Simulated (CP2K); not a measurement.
# GFN1-xTB run of GaNH3 (SMILES [NH2][GaH])

Aim: the vertical ionisation energy of GaNH3 at GFN1-xTB, from 2 runs. 

The results are computed with CP2K 2026.2.

8 further runs of the same task are left out: 7 that didn't finish, 1 set aside as unsound or not needed. Runs told in other sessions of the task aren't counted.

### 1 The system as given

The species is GaNH3 (5 atoms), meant as a doublet with charge 0. SMILES: `[NH2][GaH]`. The shape is that of a PBE0-D4/def2-TZVP optimisation. This is one conformer, not always the lowest.

Bond lengths: N1–Ga2 1.825 Å, N1–H3 1.008 Å, N1–H4 1.006 Å, Ga2–H5 1.594 Å. Angles: N1–Ga2–H5 116.9°, Ga2–N1–H3 123.8°, Ga2–N1–H4 124.3°, H3–N1–H4 111.9°.

### 2 The energy at GFN1-xTB

File job.inp:

```
&GLOBAL
 PROJECT job
 RUN_TYPE ENERGY
 PRINT_LEVEL MEDIUM
&END GLOBAL

&FORCE_EVAL
 METHOD QUICKSTEP
 &DFT
  MULTIPLICITY 2
  LSD T
  &QS
   METHOD XTB
   EPS_DEFAULT 1.0E-10
   &XTB
    GFN_TYPE 1
    CHECK_ATOMIC_CHARGES F
   &END XTB
  &END QS
  &POISSON
   PERIODIC NONE
   POISSON_SOLVER ANALYTIC
  &END POISSON
  &SCF
   SCF_GUESS ATOMIC
   EPS_SCF 1.0E-07
   MAX_SCF 150
   ADDED_MOS 4
   &DIAGONALIZATION
    ALGORITHM STANDARD
   &END DIAGONALIZATION
   &MIXING
    METHOD BROYDEN_MIXING
    ALPHA 0.2
    NBUFFER 8
   &END MIXING
  &END SCF
  &PRINT
   &MOMENTS
    PERIODIC F
    REFERENCE COM
    MAX_MOMENT 1
   &END MOMENTS
   &MO ON
    ENERGIES T
    OCCUPATION_NUMBERS T
    NDIGITS 6
    &EACH
     QS_SCF 0
    &END EACH
    ADD_LAST NUMERIC
   &END MO
   &HIRSHFELD OFF
   &END HIRSHFELD
  &END PRINT
 &END DFT
 &SUBSYS
  &CELL
   ABC 13.8 15.7 13.2
   PERIODIC NONE
  &END CELL
  &COORD
   N     -0.211900    -0.684000     0.064700
   Ga     0.815500     0.782900     0.417000
   H     -0.946800    -0.701300    -0.625100
   H     -0.115200    -1.569300     0.532000
   H      0.508200     2.097900    -0.430100
  &END COORD
  &TOPOLOGY
   &CENTER_COORDINATES
   &END CENTER_COORDINATES
  &END TOPOLOGY
 &END SUBSYS
&END FORCE_EVAL
```

Command:

```
$ OMP_NUM_THREADS=1 cp2k.psmp -i job.inp > job.out 2>&1
```

Output, cut to the lines that bear on the results:

```text
CP2K| version string:                                       CP2K version 2026.2
[...]
 GLOBAL| Method name                                                        CP2K
[...]
 GLOBAL| Run type                                                         ENERGY
[...]
                             - Atoms:                                          5
[...]
                             - Spherical basis functions:                     19
[...]
 Number of electrons:                                                          6
[...]
     1 NoMix/Diag. 0.20E+00    0.0     0.54090626        -6.0035683911 -6.00E+00
[...]
    36 Broy./Diag. 0.20E+00    0.0     7.3048E-09        -6.0655204385  1.64E-08
  *** SCF run converged in    36 steps ***
[...]
 TB_DIPOLE| Moment [Debye]          0.39873459      -0.42376067       0.55662125
 TB_DIPOLE| Derivative [a.u.]       0.00000000       0.00000000       0.00000000
[...]
 ENERGY| Total FORCE_EVAL ( QS ) energy [hartree]             -6.065520438465144
[...]
```

It took 0.38 s on 1 thread of Arm Neoverse V1, shared host.

### 3 The singlet cation

File mol.inp:

```
&GLOBAL
   PROJECT mol
   RUN_TYPE ENERGY
   PRINT_LEVEL MEDIUM
&END GLOBAL
&FORCE_EVAL
   METHOD QS
   &DFT
      CHARGE 1
      &QS
         METHOD XTB
         EPS_DEFAULT 1.0E-10
         &XTB
            GFN_TYPE 1
            CHECK_ATOMIC_CHARGES F
         &END XTB
      &END QS
      &POISSON
         PERIODIC NONE
         POISSON_SOLVER ANALYTIC
      &END POISSON
      &SCF
         SCF_GUESS ATOMIC
         EPS_SCF 1.0E-07
         MAX_SCF 150
         ADDED_MOS 4
         &DIAGONALIZATION
            ALGORITHM STANDARD
         &END DIAGONALIZATION
         &MIXING
            METHOD BROYDEN_MIXING
            ALPHA 0.2
            NBUFFER 8
         &END MIXING
      &END SCF
      &PRINT
         &MOMENTS
            PERIODIC F
            REFERENCE COM
            MAX_MOMENT 1
         &END MOMENTS
         &MO ON
            ENERGIES T
            OCCUPATION_NUMBERS T
            NDIGITS 6
            &EACH
               QS_SCF 0
            &END EACH
            ADD_LAST NUMERIC
         &END MO
         &HIRSHFELD OFF
         &END HIRSHFELD
      &END PRINT
   &END DFT
   &SUBSYS
      &CELL
         ABC 13.8 15.7 13.2
         PERIODIC NONE
      &END CELL
      &COORD
         N     -0.211900    -0.684000     0.064700
         Ga     0.815500     0.782900     0.417000
         H     -0.946800    -0.701300    -0.625100
         H     -0.115200    -1.569300     0.532000
         H      0.508200     2.097900    -0.430100
      &END COORD
      &TOPOLOGY
         &CENTER_COORDINATES
         &END CENTER_COORDINATES
      &END TOPOLOGY
   &END SUBSYS
&END FORCE_EVAL
```

Command:

```
$ OMP_NUM_THREADS=1 cp2k.psmp -i mol.inp > mol.out 2>&1
```

Output, cut to the lines that bear on the results:

```text
CP2K| version string:                                       CP2K version 2026.2
[...]
 GLOBAL| Method name                                                        CP2K
[...]
 GLOBAL| Run type                                                         ENERGY
[...]
                             - Atoms:                                          5
[...]
                             - Spherical basis functions:                     19
[...]
 Number of electrons:                                                         10
[...]
     1 NoMix/Diag. 0.20E+00    0.0     1.19490305        -5.5075395836 -5.51E+00
[...]
    84 Broy./Diag. 0.20E+00    0.0     0.00000002        -5.6294690714 -2.25E-07
  *** SCF run converged in    84 steps ***
[...]
 TB_DIPOLE| Moment [Debye]         -0.53690476       0.01232343      -0.51367898
 TB_DIPOLE| Derivative [a.u.]       0.00000000       0.00000000       0.00000000
[...]
 ENERGY| Total FORCE_EVAL ( QS ) energy [hartree]             -5.629469071374848
[...]
```

It took 0.4 s on 1 thread of Arm Neoverse V1, shared host.

### 4 Results

Level: GFN1-xTB.

| quantity | value |
| --- | --- |
| doublet GaNH3: total energy | -6.06552 Eh |
| doublet GaNH3: dipole moment (from atomic charges alone) | 0.81 D |
| doublet GaNH3: HOMO energy (highest over α and β) | -8.53 eV |
| doublet GaNH3: LUMO energy (lowest over α and β) | -8.53 eV |
| doublet GaNH3: dispersion energy | -2.15 kJ/mol |
| singlet cation: total energy | -5.62947 Eh |
| singlet cation: HOMO energy | -17.10 eV |
| singlet cation: LUMO energy | -15.37 eV |
| singlet cation: HOMO–LUMO gap | 1.73 eV |
| singlet cation: dispersion energy | -2.15 kJ/mol |
| vertical ionisation energy (to the singlet cation) | 11.866 eV |

In words: Removing an electron at fixed nuclei costs 11.87 eV (1145 kJ/mol). Only the singlet of the ionised species was computed; a triplet could lie lower. xTB total energies overstate such differences by several eV unless an empirical shift is taken off; none is applied here. The dipole (doublet GaNH3) comes from point charges on the atoms alone, without atomic dipoles, so it is partial. HOMO and LUMO (doublet GaNH3) coincide because both belong to a partly filled level; that is no closing of a gap.
